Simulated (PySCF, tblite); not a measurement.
# C₃H₁₁ClGeSi: geometry, infrared bands and NMR shifts

Wanted: the infrared bands and NMR shifts of C₃H₁₁ClGeSi (`C[CH2][GeH2][CH2][SiH2]Cl`), by calculation.

Computed with tblite 0.8.0 and PySCF 2.14.0, with density-fitted response routines of our own, on a single molecule in the gas phase. Atoms count from 0, in the outputs and in this text.

## (1) The starting structure

17 atoms, charge 0, multiplicity 1; geometry from: force field or distance geometry start.

Bonds of the start (Å): C0–C1 1.51, C1–Ge2 1.95, Ge2–C3 1.94, C3–Si4 1.89, Si4–Cl5 2.09, C0–H6 1.12, C0–H7 1.11, C0–H8 1.11, C1–H9 1.11, C1–H10 1.12, Ge2–H11 1.56, Ge2–H12 1.55, C3–H13 1.11, C3–H14 1.10, Si4–H15 1.47, Si4–H16 1.46.

## (2) Geometry optimisation with GFN2-xTB

Job settings and geometry (Å):

```
{"job": {"kind": "relax", "xc": "GFN2-xTB", "basis": "xTB"}, "charge": 0, "multiplicity": 1}
C     -2.124600    -0.460500    -0.312500
C     -1.385500     0.483900     0.611700
Ge     0.105300     1.341500    -0.311500
C      1.301500     0.034100    -1.098800
Si     1.988500    -1.090000     0.250500
Cl     3.083300     0.036700     1.623700
H     -2.524500     0.107600    -1.189400
H     -2.980600    -0.910700     0.235200
H     -1.457100    -1.271500    -0.664300
H     -2.075500     1.260300     1.005100
H     -0.983300    -0.094500     1.482700
H     -0.478700     2.229500    -1.447800
H      0.873400     2.238500     0.691900
H      2.142800     0.548700    -1.600300
H      0.747300    -0.576900    -1.830400
H      2.870000    -2.086800    -0.362900
H      0.890600    -1.778100     0.932300
```

Command:

```console
$ OMP_NUM_THREADS=1 python probes_run.py task.json out
```

This one command runs all jobs of the session in turn.

What it wrote:

```text
step      E/eV     max force
  0    -551.27187    1.239
  1    -551.36507    0.782
  2    -551.40991    0.405
  3    -551.42229    0.284
  4    -551.43279    0.261
  5    -551.43791    0.182
  6    -551.44307    0.206
  7    -551.44690    0.178
  8    -551.45056    0.162
  9    -551.45292    0.134
 10    -551.45425    0.082
 11    -551.45502    0.081
 12    -551.45576    0.088
 13    -551.45651    0.087
 14    -551.45713    0.060
 15    -551.45755    0.047
 16    -551.45789    0.054
 17    -551.45826    0.063
 18    -551.45868    0.061
 19    -551.45911    0.051
 20    -551.45952    0.047
 21    -551.45998    0.084
 22    -551.46055    0.108
 23    -551.46112    0.092
 24    -551.46151    0.041
 25    -551.46172    0.031
 26    -551.46193    0.052
 27    -551.46225    0.089
 28    -551.46269    0.107
 29    -551.46316    0.085
 30    -551.46350    0.038
 31    -551.46375    0.038
 32    -551.46399    0.051
 33    -551.46427    0.060
 34    -551.46453    0.042
 35    -551.46472    0.032
 36    -551.46488    0.031
 37    -551.46503    0.034
 38    -551.46518    0.030
 39    -551.46531    0.023
 40    -551.46542    0.024
 41    -551.46552    0.031
 42    -551.46564    0.032
 43    -551.46577    0.028
 44    -551.46588    0.025
 45    -551.46596    0.018
 46    -551.46602    0.019
 47    -551.46609    0.021
 48    -551.46617    0.023
 49    -551.46625    0.021
 50    -551.46632    0.016
 51    -551.46637    0.018
 52    -551.46644    0.022
 53    -551.46653    0.027
 54    -551.46664    0.027
 55    -551.46675    0.030
 56    -551.46690    0.030
 57    -551.46710    0.039
 58    -551.46734    0.039
 59    -551.46759    0.034
 60    -551.46781    0.040
 61    -551.46802    0.042
 62    -551.46826    0.042
 63    -551.46848    0.032
 64    -551.46865    0.028
 65    -551.46882    0.031
 66    -551.46899    0.038
 67    -551.46916    0.034
 68    -551.46927    0.022
 69    -551.46934    0.019
 70    -551.46940    0.030
 71    -551.46950    0.033
 72    -551.46976    0.029
 73    -551.46985    0.021
 74    -551.46992    0.021
 75    -551.46999    0.024
 76    -551.47014    0.040
 77    -551.47040    0.055
 78    -551.47079    0.072
 79    -551.47122    0.063
 80    -551.47155    0.038
 81    -551.47173    0.038
 82    -551.47187    0.059
 83    -551.47209    0.039
 84    -551.47239    0.036
 85    -551.47270    0.033
 86    -551.47291    0.036
 87    -551.47304    0.034
 88    -551.47320    0.027
 89    -551.47333    0.028
 90    -551.47352    0.035
 91    -551.47372    0.029
 92    -551.47390    0.033
 93    -551.47405    0.037
 94    -551.47420    0.039
 95    -551.47436    0.039
 96    -551.47447    0.042
 97    -551.47460    0.021
 98    -551.47468    0.017
 99    -551.47475    0.015
100    -551.47478    0.014
101    -551.47485    0.016
102    -551.47492    0.020
103    -551.47502    0.026
104    -551.47513    0.028
105    -551.47525    0.025
106    -551.47535    0.021
107    -551.47542    0.021
108    -551.47548    0.021
109    -551.47554    0.015
110    -551.47559    0.015
111    -551.47562    0.017
112    -551.47566    0.019
113    -551.47570    0.014
114    -551.47574    0.012
115    -551.47578    0.014
116    -551.47581    0.015
117    -551.47584    0.015
118    -551.47587    0.010
119    -551.47589    0.006
```

Along the way: (not every step is listed)

```csv
step,energy from step 0 (eV),largest force (eV/Å)
0,0.0000,1.2392
1,-0.0932,0.7816
2,-0.1380,0.4052
3,-0.1504,0.2840
4,-0.1609,0.2610
5,-0.1660,0.1822
6,-0.1712,0.2058
7,-0.1750,0.1782
8,-0.1787,0.1620
18,-0.1868,0.0610
28,-0.1908,0.1072
38,-0.1933,0.0296
48,-0.1943,0.0231
58,-0.1955,0.0394
68,-0.1974,0.0221
78,-0.1989,0.0723
88,-0.2013,0.0274
98,-0.2028,0.0175
108,-0.2036,0.0206
114,-0.2039,0.0122
115,-0.2039,0.0142
116,-0.2039,0.0150
117,-0.2040,0.0146
118,-0.2040,0.0105
119,-0.2040,0.0059
```

Close pairs (by a distance rule), those that changed most:

```csv
bond,before (Å),after (Å),change (Å)
Si4–Cl5,2.087,2.016,-0.070
Ge2–C3,1.939,1.986,+0.046
Ge2–H12,1.550,1.505,-0.045
Ge2–H11,1.556,1.514,-0.042
C0–H6,1.119,1.089,-0.030
C1–H10,1.120,1.091,-0.029
C1–Ge2,1.952,1.981,+0.029
C0–H7,1.111,1.089,-0.022
```

The final coordinates are the input of the step that follows.

## (3) Vibrational analysis with GFN2-xTB

Job settings and geometry (Å):

```
{"job": {"kind": "ir", "xc": "GFN2-xTB", "basis": "xTB"}, "charge": 0, "multiplicity": 1}
C     -2.138847    -0.454765    -0.158156
C     -1.363633     0.574486     0.653126
Ge     0.120921     1.386891    -0.376555
C      1.348907     0.023591    -1.135385
Si     1.991536    -1.208288     0.152712
Cl     2.270201    -0.196861     1.874433
H     -2.543669    -0.000384    -1.061422
H     -2.967598    -0.862802     0.418722
H     -1.491463    -1.279089    -0.453886
H     -2.040132     1.364672     0.982526
H     -0.958822     0.110139     1.553428
H     -0.434821     2.195146    -1.530165
H      0.892552     2.365551     0.467126
H      2.183999     0.546896    -1.599919
H      0.836363    -0.510002    -1.934819
H      3.275436    -1.779678    -0.250917
H      1.012074    -2.263473     0.414495
```

What it wrote:

```text
mode    cm-1     km/mol
  1      24.6      0.97
  2      61.0      0.55
  3      77.0      0.92
  4      86.1      0.10
  5     142.1      2.34
  6     202.3      1.08
  7     214.4      0.16
  8     255.0      2.22
  9     413.9     44.76
 10     456.6     21.07
 11     483.9     31.62
 12     526.0     20.45
 13     553.8     19.55
 14     582.4      7.18
 15     609.7     34.40
 16     623.3     44.82
 17     698.1    337.28
 18     720.4    335.65
 19     740.9    171.34
 20     780.7    132.43
 21     789.2    240.43
 22     851.9    147.40
 23     968.4     18.73
 24     997.9      7.85
 25    1008.1      7.98
 26    1068.7      7.75
 27    1101.8     77.11
 28    1232.5     10.20
 29    1259.9      2.10
 30    1413.9      1.37
 31    1439.0      0.94
 32    1464.5      3.14
 33    1502.5      1.48
 34    1506.9      1.72
 35    1901.7    384.55
 36    1988.5    504.15
 37    2238.9    312.94
 38    2261.8    183.89
 39    2958.3     47.40
 40    2970.2     31.97
 41    2972.7     22.44
 42    2981.7     17.75
 43    3007.9     54.30
 44    3008.6     54.79
 45    3017.9     26.03
```

The strongest bands and the atoms that carry them (share of the mass-weighted mode):

```csv
cm⁻¹,km/mol,atoms
698,337.3,"H15 26 %, H16 21 %, H12 14 %, C3 12 %"
720,335.6,"C3 21 %, H12 20 %, H16 18 %, H14 14 %"
741,171.3,"H9 21 %, H10 20 %, C1 13 %, H11 12 %"
789,240.4,"C3 25 %, Si4 23 %, H15 13 %, H16 12 %"
1902,384.6,"H11 83 %, H12 16 %"
1988,504.1,"H12 83 %, H11 15 %"
2239,312.9,"H16 76 %, H15 19 %"
2262,183.9,"H15 77 %, H16 20 %"
```

## (4) Nuclear shieldings: PBE0/pcSseg-1

Same as in step 3 but for these lines:

```diff
@@ -1,2 +1,2 @@
-{"job": {"kind": "ir", "xc": "GFN2-xTB", "basis": "xTB"}, "charge": 0, "multiplicity": 1}
+{"job": {"kind": "nmr", "xc": "PBE0", "basis": "pcSseg-1"}, "charge": 0, "multiplicity": 1}
 C     -2.138847    -0.454765    -0.158156
```

Method: GIAO PBE0/pcSseg-1 NMR shielding, non-relativistic, gas phase.

What it wrote:

```text
coarse grid: 62880 points
cycle   1  E = -2946.6475188792  dE = -4.080e-01  |g| = 9.426e-01  |ddm| = 3.666e+00
cycle   2  E = -2946.6130887032  dE =  3.443e-02  |g| = 9.788e-01  |ddm| = 1.096e+00
cycle   3  E = -2946.7352022302  dE = -1.221e-01  |g| = 8.799e-02  |ddm| = 6.682e-01
cycle   4  E = -2946.7365951346  dE = -1.393e-03  |g| = 3.175e-02  |ddm| = 1.007e-01
cycle   5  E = -2946.7368512629  dE = -2.561e-04  |g| = 4.000e-03  |ddm| = 3.496e-02
cycle   6  E = -2946.7368547044  dE = -3.441e-06  |g| = 1.351e-03  |ddm| = 5.527e-03
final grid: 129432 points
cycle   7  E = -2946.7369061793  dE =  1.021e-07  |g| = 1.686e-03  |ddm| = 4.022e-03
cycle   8  E = -2946.7369056855  dE =  4.938e-07  |g| = 2.259e-03  |ddm| = 3.581e-03
cycle   9  E = -2946.7369068520  dE = -1.167e-06  |g| = 1.339e-04  |ddm| = 1.997e-03
cycle  10  E = -2946.7369068570  dE = -4.970e-09  |g| = 2.980e-05  |ddm| = 1.802e-04
cycle  11  E = -2946.7369068571  dE = -1.337e-10  |g| = 2.953e-06  |ddm| = 2.180e-05
converged SCF energy = -2946.7369068571

GIAO shielding tensors (ppm)
atom      isotropic    diamagn.    paramagn.     s11        s22        s33       span
  0 C      174.187     247.905     -73.718    166.567    168.568    187.427     20.861
  1 C      178.145     250.671     -72.526    172.124    178.764    183.547     11.424
  2 Ge    1469.176    2756.297   -1287.122   1369.996   1453.090   1584.441    214.444
  3 C      191.400     256.632     -65.232    178.779    192.605    202.816     24.037
  4 Si     364.115     878.087    -513.971    307.877    372.150    412.319    104.442
  5 Cl     992.644    1149.495    -156.851    960.242    969.537   1048.154     87.912
  6 H       30.644      30.267       0.377     25.752     28.876     37.304     11.552
  7 H       30.164      28.689       1.475     24.948     26.887     38.656     13.708
  8 H       30.664      32.153      -1.489     25.038     31.434     35.520     10.481
  9 H       30.721      30.689       0.032     25.011     28.475     38.677     13.666
 10 H       30.454      32.469      -2.015     25.221     29.918     36.223     11.002
 11 H       27.705      30.203      -2.498     20.986     22.404     39.725     18.738
 12 H       27.409      30.530      -3.121     20.561     23.302     38.364     17.803
 13 H       31.208      30.258       0.949     25.676     28.139     39.807     14.132
 14 H       31.543      32.333      -0.790     25.975     28.847     39.807     13.832
 15 H       26.326      27.346      -1.020     21.671     24.463     32.844     11.173
 16 H       26.491      29.179      -2.688     23.145     24.631     31.698      8.554
```

Wall time 81 s (1 thread of Arm Neoverse N1, shared host); peak memory 0.82 GiB.

The references, computed at this level on geometries of the same kind, shield at (ppm): 1H TMS 31.72, 13C TMS 186.9, 29Si TMS 349.2, 73Ge GeMe4 1331, 35Cl HCl 950. Their shielding less the atom's gives the shift. The references are single molecules in the gas phase. Atoms listed in one row are averaged.

```csv
atoms,environment,σ (ppm),δ (ppm)
C0,methyl carbon,174.2,12.7
C1,sp3 CH2 bonded to Ge,178.1,8.8
C3,sp3 CH2 bonded to Ge and Si,191.4,-4.5
"H15, H16","hydrogen on a silicon bonded to C, Cl",26.41,5.31
"H11, H12",hydrogen on a germanium bonded to 2 C,27.56,4.16
"H6, H7, H8",hydrogen on a methyl carbon,30.49,1.23
"H9, H10",hydrogen on an sp3 CH2 bonded to Ge,30.59,1.13
"H13, H14",hydrogen on an sp3 CH2 bonded to Ge and Si,31.38,0.34
Ge2,"germanium bonded to 2 C, 2 H",1469,-138
Si4,"silicon bonded to C, Cl, 2 H",364.1,-15.0
Cl5,chlorine bonded to Si,993,-43
```

Charges from the same density, by scheme (e):

```csv
atoms,Mulliken,IAO,Hirshfeld,ESP fit
C0,-0.27,-0.41,-0.12,-0.24
C1,-0.52,-0.49,-0.15,0.02
Ge2,0.37,0.62,0.33,0.25
C3,-0.81,-0.80,-0.25,-0.32
Si4,0.70,0.80,0.34,0.39
Cl5,-0.32,-0.32,-0.11,-0.20
```

Mayer bond orders: C0–C1 1.03, C1–Ge2 0.96, Ge2–C3 0.93, C3–Si4 0.91, Si4–Cl5 0.95.

Orbitals, density, ELF and potential are computed afterwards from the orbital file.

Frontier orbitals at PBE0/pcSseg-1, with the share of their density that lies nearest to each atom:

```csv
orbital,energy (eV),lies on
HOMO,-8.23,C1 31 %; Ge2 16 %; H7 10 %
LUMO,0.35,"Si4 21 %; H15, H16 about 18 % each; Cl5 14 %"
```

ELF in a plane through or near 5 of the atoms.

Values, 10 rows by 14 columns:
```
0.00 0.00 0.00 0.00 0.00 0.00 0.00 0.00 0.00 0.00 0.00 0.00 0.00 0.00
0.00 0.00 0.00 0.00 0.00 0.00 0.01 0.04 0.06 0.00 0.00 0.00 0.00 0.00
0.00 0.00 0.00 0.00 0.00 0.01 0.11 0.48 0.88 0.17 0.00 0.00 0.00 0.00
0.00 0.00 0.00 0.01 0.33 0.15 0.22 0.37 0.54 0.04 0.00 0.00 0.00 0.00
0.00 0.00 0.01 0.02 0.22 0.60 0.73 0.18 0.68 0.19 0.02 0.00 0.00 0.00
0.00 0.02 0.97 0.94 0.11 0.57 0.29 0.08 0.54 0.75 0.21 0.02 0.00 0.00
0.00 0.08 1.00 1.00 0.12 0.36 0.47 0.04 0.72 0.79 1.00 0.75 0.00 0.00
0.00 0.00 0.48 0.35 0.44 1.00 0.99 0.01 0.24 0.40 0.98 0.30 0.00 0.00
0.00 0.00 0.00 0.00 0.06 0.82 0.46 0.00 0.00 0.00 0.00 0.00 0.00 0.00
0.00 0.00 0.00 0.00 0.00 0.00 0.00 0.00 0.00 0.00 0.00 0.00 0.00 0.00
```
The map spans 12.4 Å across and 10.0 Å up, centred on the molecule. Atoms in the plane (x, y in Å): Ge2 (0.2, 1.4), Si4 (-2.2, -0.9), H7 (2.8, -1.5), H15 (-3.6, -1.0), H16 (-1.4, -2.1).

log10 of the density (e/Å³) in the same plane.

Ten even steps from '0' (-4.0) to '9' (1.8):
```
0000000000000000000000000000
0000000000001111110000000000
0000000000112222221000000000
0000000001223344432100000000
0000000012234455543210000000
0000001233345566543210000000
0000012344456786643321000000
0000112345566898654332100000
0001223455666676655433200000
0012334556666556666543210000
0123455666665445676654320000
0123566678654445677664320000
0123566667655445667765420000
0012455556665434555665320000
0012334455665333444444310000
0001122334444322223332100000
0000011223333211111111000000
0000000011221100000000000000
0000000000000000000000000000
0000000000000000000000000000
```
The map spans 12.4 Å across and 10.0 Å up, centred on the molecule. Atoms in the plane (x, y in Å): Ge2 (0.2, 1.4), Si4 (-2.2, -0.9), H7 (2.8, -1.5), H15 (-3.6, -1.0), H16 (-1.4, -2.1).

On the surface of density 0.002 e/bohr³ the electrostatic potential runs from -0.55 V near Cl5 to 1.18 V near H16.

## (5) What came out

| quantity | value |
| --- | --- |
| strongest single infrared mode (GFN2-xTB) | 1988 cm⁻¹, 504 km/mol |
| zero-point energy (GFN2-xTB) | 77.4 kcal/mol |
| 13C shifts against TMS (PBE0/pcSseg-1) | 12.7, 8.8, -4.5 ppm |
| 1H shifts against TMS (PBE0/pcSseg-1, means over atoms taken as alike) | 5.31, 4.16, 1.23, 1.13, 0.34 ppm |
| 73Ge shifts against GeMe4 (PBE0/pcSseg-1) | -138 ppm |
| 29Si shifts against TMS (PBE0/pcSseg-1) | -15.0 ppm |
| 35Cl shifts against HCl (PBE0/pcSseg-1) | -43 ppm |
| surface potential, least and greatest | -0.55 V and 1.18 V |

Over 119 steps the energy fell by 0.204 eV; of the close pairs, Si4–Cl5 changed most, 2.087 to 2.016 Å. All 45 modes are real, so the xTB geometry is a minimum. The strongest single mode, at 1988 cm⁻¹, moves mainly H12. GFN2-xTB is a fitted tight-binding method: band positions and strengths are rough. Its intensities can rank the bands wrongly. At PBE0/pcSseg-1: Shielding is most anisotropic at Ge2 (span 214 ppm, paramagnetic term -1287 ppm). Spin-orbit coupling is left out, which matters for shieldings and couplings at and beside the heavy atoms.
